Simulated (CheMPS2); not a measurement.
# HOI (SMILES OI), step by step, part 3 of 4

CheMPS2 1.8.12. The steps go on from the part before.

## Step 4: The doublet cation: the energy at DMRG/ANO-RCC-MB (ground state) (run 12)

Contents of integrals.py:

```python
import numpy as np
from pyscf import ao2mo, gto, lo, mcscf, scf
from pyscf.tools import fcidump

geom = "mol.xyz"
mol = gto.M(
    atom=geom,
    basis="ano-rcc-mb",
    charge=1,
    spin=1,
    verbose=3,
    max_memory=2000,
)
print("nao = %d" % (mol.nao))
mf = scf.ROHF(mol)
mf.conv_tol = 1e-10
mf.max_cycle = 200
mf.kernel()
if not mf.converged:
    mf = mf.newton().run(mf.mo_coeff, mf.mo_occ)
print(f"reference energy = {mf.e_tot:.10f}")
# localise doubly occupied and virtual orbitals apart
mo = mf.mo_coeff.copy()
for a, b in ((19, 30), (31, 33)):
    if b - a > 1:
        mo[:, a:b] = lo.PM(mol, mo[:, a:b]).kernel()
mf.mo_coeff = mo
# write the integrals of the correlated orbitals
cas = mcscf.CASCI(mf, 14, 23)
h1, ecore = cas.get_h1eff()
fcidump.from_integrals("FCIDUMP", h1, cas.get_h2eff(), 14, 23, nuc=ecore, ms=1)
```

Contents of dmrg.input:

```
FCIDUMP = FCIDUMP
GROUP = 0
MULTIPLICITY = 2
NELECTRONS = 23
IRREP = 0
EXCITATION = 0
SWEEP_STATES = 25, 50, 50
SWEEP_ENERGY_CONV = 1e-05, 1e-05, 1e-07
SWEEP_MAX_SWEEPS = 3, 4, 6
SWEEP_NOISE_PREFAC = 0.05, 0.005, 0.0
SWEEP_DVDSON_RTOL = 3e-05, 3e-05, 3e-06
NOCC = 0
NACT = 14
NVIR = 0
MOLCAS_FIEDLER = TRUE
PRINT_CORR = TRUE
TMP_FOLDER = .
```

Started as:

```bash
$ python integrals.py && chemps2 --file=dmrg.input
```

The program printed:

```text
$ python integrals.py
nao = 33
converged SCF energy = -6748.14648447955
reference energy = -6748.1464844796

$ chemps2 --file=dmrg.input

Running chemps2 version 1.8.12 () with the following options:

   FCIDUMP            = FCIDUMP
   GROUP              = c1
   MULTIPLICITY       = 2
   NELECTRONS         = 23
   IRREP              = A
   EXCITATION         = 0
   SWEEP_STATES       = [ 25 ; 50 ; 50 ]
   SWEEP_ENERGY_CONV  = [ 1e-05 ; 1e-05 ; 1e-07 ]
   SWEEP_MAX_SWEEPS   = [ 3 ; 4 ; 6 ]
   SWEEP_NOISE_PREFAC = [ 0.05 ; 0.005 ; 0 ]
   SWEEP_DVDSON_RTOL  = [ 3e-05 ; 3e-05 ; 3e-06 ]
   NOCC               = [ 0 ]
   NACT               = [ 14 ]
   NVIR               = [ 0 ]
   MOLCAS_2RDM        =
   MOLCAS_3RDM        =
   MOLCAS_F4RDM       =
   MOLCAS_FOCK        =
   MOLCAS_FIEDLER     = TRUE
   MOLCAS_MPS         = FALSE
   MOLCAS_STATE_AVG   = FALSE
   PRINT_CORR         = TRUE
   TMP_FOLDER         = .

CheMPS2::Hamiltonian : Reading FCIDUMP file FCIDUMP
CheMPS2::Hamiltonian : Finished reading FCIDUMP file FCIDUMP
   EdmistonRuedenberg::FiedlerGlobal : Cost function at start = 81.4238166170287
   EdmistonRuedenberg::FiedlerGlobal : Cost function at end   = 24.7781910744018
   EdmistonRuedenberg::FiedlerGlobal : Reordering = [ 13, 5, 7, 8, 6, 12, 11, 9, 10, 0, 1, 4, 3, 2 ].

   CheMPS2: a spin-adapted implementation of DMRG for ab initio quantum chemistry

   Stats: nIt(DAVIDSON) = 30
Energy at sites (12, 13) is -6737.45255543639
   Stats: nIt(DAVIDSON) = 19
Energy at sites (11, 12) is -6739.07018112443
   Stats: nIt(DAVIDSON) = 21
Energy at sites (10, 11) is -6740.966323513
   Stats: nIt(DAVIDSON) = 16
Energy at sites (9, 10) is -6743.76698556758
   Stats: nIt(DAVIDSON) = 48
Energy at sites (8, 9) is -6746.15939426073
   Stats: nIt(DAVIDSON) = 20
Energy at sites (7, 8) is -6746.62748262552
   Stats: nIt(DAVIDSON) = 38
Energy at sites (6, 7) is -6746.90926019299
   Stats: nIt(DAVIDSON) = 29
Energy at sites (5, 6) is -6747.18068453152
   Stats: nIt(DAVIDSON) = 17
Energy at sites (4, 5) is -6747.46122145678
   Stats: nIt(DAVIDSON) = 32
Energy at sites (3, 4) is -6747.94853916396
   Stats: nIt(DAVIDSON) = 21
Energy at sites (2, 3) is -6748.18995518111
   Stats: nIt(DAVIDSON) = 2
Energy at sites (1, 2) is -6748.18995500988
******************************************************************
***  Information on left sweep 0 of instruction 0:
***     Elapsed wall time        = 3.113923 seconds
***     Minimum energy           = -6748.18995518111
***     Maximum discarded weight = 0
******************************************************************
   Stats: nIt(DAVIDSON) = 1
Energy at sites (0, 1) is -6748.18995500988
   Stats: nIt(DAVIDSON) = 1
Energy at sites (1, 2) is -6748.18995500988
   Stats: nIt(DAVIDSON) = 4
Energy at sites (2, 3) is -6748.18995518157
   Stats: nIt(DAVIDSON) = 12
Energy at sites (3, 4) is -6748.19994664568
   Stats: nIt(DAVIDSON) = 15
Energy at sites (4, 5) is -6748.20365164139
   Stats: nIt(DAVIDSON) = 15
Energy at sites (5, 6) is -6748.20899265185
   Stats: nIt(DAVIDSON) = 5
Energy at sites (6, 7) is -6748.20901350787
   Stats: nIt(DAVIDSON) = 3
Energy at sites (7, 8) is -6748.20901573795
   Stats: nIt(DAVIDSON) = 4
Energy at sites (8, 9) is -6748.20905233729
   Stats: nIt(DAVIDSON) = 3
Energy at sites (9, 10) is -6748.20908256841
   Stats: nIt(DAVIDSON) = 4
Energy at sites (10, 11) is -6748.2090916023
   Stats: nIt(DAVIDSON) = 1
Energy at sites (11, 12) is -6748.2090916023
******************************************************************
***  Information on right sweep 0 of instruction 0:
***     Elapsed wall time        = 0.723683 seconds
***     Minimum energy           = -6748.2090916023
***     Maximum discarded weight = 9.40888206452031e-06
***     Energy difference with respect to previous leftright sweep = 6748.2090916023
******************************************************************
[... 12 site updates ...]
******************************************************************
***  Information on left sweep 1 of instruction 0:
***     Elapsed wall time        = 0.617748 seconds
***     Minimum energy           = -6748.22040369906
***     Maximum discarded weight = 2.20560262978009e-05
******************************************************************
[... 12 site updates ...]
******************************************************************
***  Information on right sweep 1 of instruction 0:
***     Elapsed wall time        = 0.483341 seconds
***     Minimum energy           = -6748.22074840695
***     Maximum discarded weight = 2.24775134159516e-05
***     Energy difference with respect to previous leftright sweep = 0.011656804269478
******************************************************************
[... 12 site updates ...]
******************************************************************
***  Information on left sweep 2 of instruction 0:
***     Elapsed wall time        = 0.457305 seconds
***     Minimum energy           = -6748.22080775834
***     Maximum discarded weight = 2.33025782890404e-05
******************************************************************
[... 12 site updates ...]
******************************************************************
***  Information on right sweep 2 of instruction 0:
***     Elapsed wall time        = 0.378241 seconds
***     Minimum energy           = -6748.2208077688
***     Maximum discarded weight = 2.33030396987986e-05
***     Energy difference with respect to previous leftright sweep = 1.4885823475197e-05
******************************************************************
***  Information on completed instruction 0:
***     The reduced virtual dimension DSU(2)               = 25
***     The total number of reduced MPS variables          = 2746
***     Minimum energy encountered during all instructions = -6748.2208077688
***     Minimum energy encountered during the last sweep   = -6748.2208077688
***     Maximum discarded weight during the last sweep     = 2.33030396987986e-05
******************************************************************
[... 12 site updates ...]
******************************************************************
***  Information on left sweep 0 of instruction 1:
***     Elapsed wall time        = 0.444667 seconds
***     Minimum energy           = -6748.22083920413
***     Maximum discarded weight = 3.24883492717729e-08
******************************************************************
[... 12 site updates ...]
******************************************************************
***  Information on right sweep 0 of instruction 1:
***     Elapsed wall time        = 0.496964 seconds
***     Minimum energy           = -6748.2208411464
***     Maximum discarded weight = 1.64427338165694e-07
***     Energy difference with respect to previous leftright sweep = 7.78540070314193e-05
******************************************************************
[... 12 site updates ...]
******************************************************************
***  Information on left sweep 1 of instruction 1:
***     Elapsed wall time        = 0.410529 seconds
***     Minimum energy           = -6748.22084180482
***     Maximum discarded weight = 1.75714862048008e-07
******************************************************************
[... 12 site updates ...]
******************************************************************
***  Information on right sweep 1 of instruction 1:
***     Elapsed wall time        = 0.384855 seconds
***     Minimum energy           = -6748.22084180626
***     Maximum discarded weight = 1.75687544565755e-07
***     Energy difference with respect to previous leftright sweep = 2.41082489083055e-07
******************************************************************
***  Information on completed instruction 1:
***     The reduced virtual dimension DSU(2)               = 50
***     The total number of reduced MPS variables          = 8398
***     Minimum energy encountered during all instructions = -6748.22084180626
***     Minimum energy encountered during the last sweep   = -6748.22084180626
***     Maximum discarded weight during the last sweep     = 1.75687544565755e-07
******************************************************************
[... 12 site updates ...]
******************************************************************
***  Information on left sweep 0 of instruction 2:
***     Elapsed wall time        = 0.574578 seconds
***     Minimum energy           = -6748.22084190091
***     Maximum discarded weight = 1.76348049316024e-07
******************************************************************
[... 12 site updates ...]
******************************************************************
***  Information on right sweep 0 of instruction 2:
***     Elapsed wall time        = 0.530284 seconds
***     Minimum energy           = -6748.2208419006
***     Maximum discarded weight = 1.76302401184264e-07
***     Energy difference with respect to previous leftright sweep = 1.06756488094106e-08
******************************************************************
***  Information on completed instruction 2:
***     The reduced virtual dimension DSU(2)               = 50
***     The total number of reduced MPS variables          = 8434
***     Minimum energy encountered during all instructions = -6748.22084190091
***     Minimum energy encountered during the last sweep   = -6748.2208419006
***     Maximum discarded weight during the last sweep     = 1.76302401184264e-07
******************************************************************
********************************************
***  2-RDM and Correlations calculation  ***
********************************************
   N(N-1)                     = 506
   Double trace of DMRG 2-RDM = 506
   Econst + 0.5 * trace(2DM-A * Ham) = -6748.22084139815
   NOON of irrep A = [ 1.99999788060068 , 1.99999533587948 , 1.9999934712185 , 1.99998120663306 , 1.99996293804239 , 1.9981012868932 , 1.99736172269505 , 1.99147740395581 , 1.97668580055128 , 1.96327782831422 , 1.93024338998034 , 1.03533112496448 , 0.0828329515821496 , 0.0247576586893774 ].
   Single-orbital entropies (Hamiltonian index order is used!) = [ 0.000376866212432472 , 0.000298069584504487 , 0.000149754843245771 , 0.000203671199332906 , 0.000245645253157693 , 0.0927885598518504 , 0.2415766056641 , 0.0536230478932712 , 0.312234329410705 , 0.0700890769529543 , 0.0204389183826333 , 0.902192984775741 , 0.307876872743805 , 0.0983794510829862 ].
   Idistance(0) = 1.24992986316835
   Idistance(1) = 2.55300742150503
   Idistance(2) = 6.7186684163693
***************************************************
***  Timing information 2-RDM and Correlations  ***
***************************************************
***     Elapsed wall time        = 0.297145 seconds
***************************************************
--------------------------------------------------------
Spin correlation function = 4 * ( < S_i^z S_j^z > - < S_i^z > * < S_j^z > )
Hamiltonian index order is used!

   Columns 1 to 8

    0.000029    0.000000   -0.000000   -0.000000   -0.000000   -0.000000   -0.000001   -0.000000
    0.000000    0.000023    0.000000   -0.000000   -0.000000   -0.000000   -0.000000   -0.000000
   -0.000000    0.000000    0.000010   -0.000000   -0.000000   -0.000000   -0.000000   -0.000000
[... 10 lines of this table left out ...]
    0.000000   -0.000000   -0.000000   -0.000000   -0.000000   -0.004657    0.000945   -0.000434

   Columns 9 to 14

   -0.000003   -0.000010   -0.000001    0.000000   -0.000010    0.000000
   -0.000001   -0.000010   -0.000001   -0.000002   -0.000004   -0.000000
   -0.000000   -0.000003   -0.000003   -0.000000   -0.000000   -0.000000
[... 10 lines of this table left out ...]
    0.000536   -0.000324   -0.000121   -0.000195   -0.002009    0.007143

--------------------------------------------------------
Spin-flip correlation function = < S_i^+ S_j^- > + < S_i^- S_j^+ >
Hamiltonian index order is used!

   Columns 1 to 8

    0.000029    0.000000   -0.000000   -0.000000   -0.000000   -0.000000   -0.000001   -0.000000
    0.000000    0.000023    0.000000   -0.000000   -0.000000   -0.000000   -0.000000   -0.000000
   -0.000000    0.000000    0.000010   -0.000000   -0.000000   -0.000000   -0.000000   -0.000000
[... 10 lines of this table left out ...]
    0.000000   -0.000000   -0.000000   -0.000000   -0.000000   -0.004657    0.000945   -0.000434

   Columns 9 to 14

   -0.000003   -0.000010   -0.000001    0.000000   -0.000010    0.000000
   -0.000001   -0.000010   -0.000001   -0.000002   -0.000004   -0.000000
   -0.000000   -0.000003   -0.000003   -0.000000   -0.000000   -0.000000
[... 10 lines of this table left out ...]
    0.000536   -0.000324   -0.000121   -0.000195   -0.002009    0.007143

--------------------------------------------------------
Density correlation function = < n_i n_j > - < n_i > * < n_j >
Hamiltonian index order is used!

   Columns 1 to 8

    0.000035    0.000002    0.000000    0.000000    0.000001    0.000001   -0.000000    0.000001
    0.000002    0.000028    0.000000    0.000000    0.000000    0.000000    0.000001    0.000000
    0.000000    0.000000    0.000014    0.000001    0.000000    0.000001   -0.000000    0.000000
[... 10 lines of this table left out ...]
   -0.000002   -0.000000   -0.000001   -0.000002   -0.000001   -0.036193   -0.004787   -0.004237

   Columns 9 to 14

    0.000008    0.000010    0.000001   -0.000015   -0.000042   -0.000002
    0.000000    0.000010    0.000001   -0.000013   -0.000029   -0.000000
    0.000000    0.000003    0.000004   -0.000006   -0.000015   -0.000001
[... 10 lines of this table left out ...]
   -0.002818   -0.000685   -0.000356    0.002052    0.004750    0.042280

--------------------------------------------------------
Singlet diradical correlation function = < d_i,up d_j,down > + < d_i,down d_j,up > - < d_i,up > * < d_j,down > - < d_i,down > * < d_j,up >
Hamiltonian index order is used!

   Columns 1 to 8

   -0.000000    0.000001    0.000000    0.000000    0.000000    0.000001    0.000001    0.000001
    0.000001   -0.000000    0.000000    0.000000    0.000000    0.000000    0.000001    0.000000
    0.000000    0.000000   -0.000000    0.000001    0.000000    0.000000    0.000000    0.000000
[... 10 lines of this table left out ...]
    0.000001    0.000000    0.000001    0.000001    0.000000    0.005190    0.001275    0.000493

   Columns 9 to 14

    0.000005    0.000010    0.000001   -0.000008    0.000014    0.000001
    0.000001    0.000010    0.000001   -0.000007    0.000010    0.000000
    0.000000    0.000003    0.000003   -0.000003    0.000003    0.000001
[... 10 lines of this table left out ...]
    0.000860    0.000441    0.000169   -0.001031    0.002984   -0.000026

--------------------------------------------------------
Two-orbital mutual information = 0.5 * ( s1(i) + s1(j) - s2(i,j) ) * ( 1 - delta(i,j) )
Hamiltonian index order is used!

   Columns 1 to 8

    0           0.000007    0.000003    0.000002    0.000004    0.000003    0.000010    0.000014
    0.000007    0           0.000002    0.000003    0.000004    0.000000    0.000005    0.000004
    0.000003    0.000002    0           0.000004    0.000001    0.000001    0.000002    0.000002
[... 10 lines of this table left out ...]
    0.000001    0.000000    0.000001    0.000003    0.000000    0.059380    0.004931    0.004220

   Columns 9 to 14

    0.000010    0.000055    0.000015    0.000018    0.000063    0.000001
    0.000009    0.000027    0.000006    0.000026    0.000040    0.000000
    0.000002    0.000012    0.000017    0.000007    0.000019    0.000001
[... 10 lines of this table left out ...]
    0.002494    0.000908    0.000416    0.001520    0.005508    0

--------------------------------------------------------
```

Wall time 13 s (1 thread of Arm Neoverse V1, shared host); peak memory 0.12 GiB.

Run 13 isn't shown in full; the table further down has it.

[end of part 3 of 4]
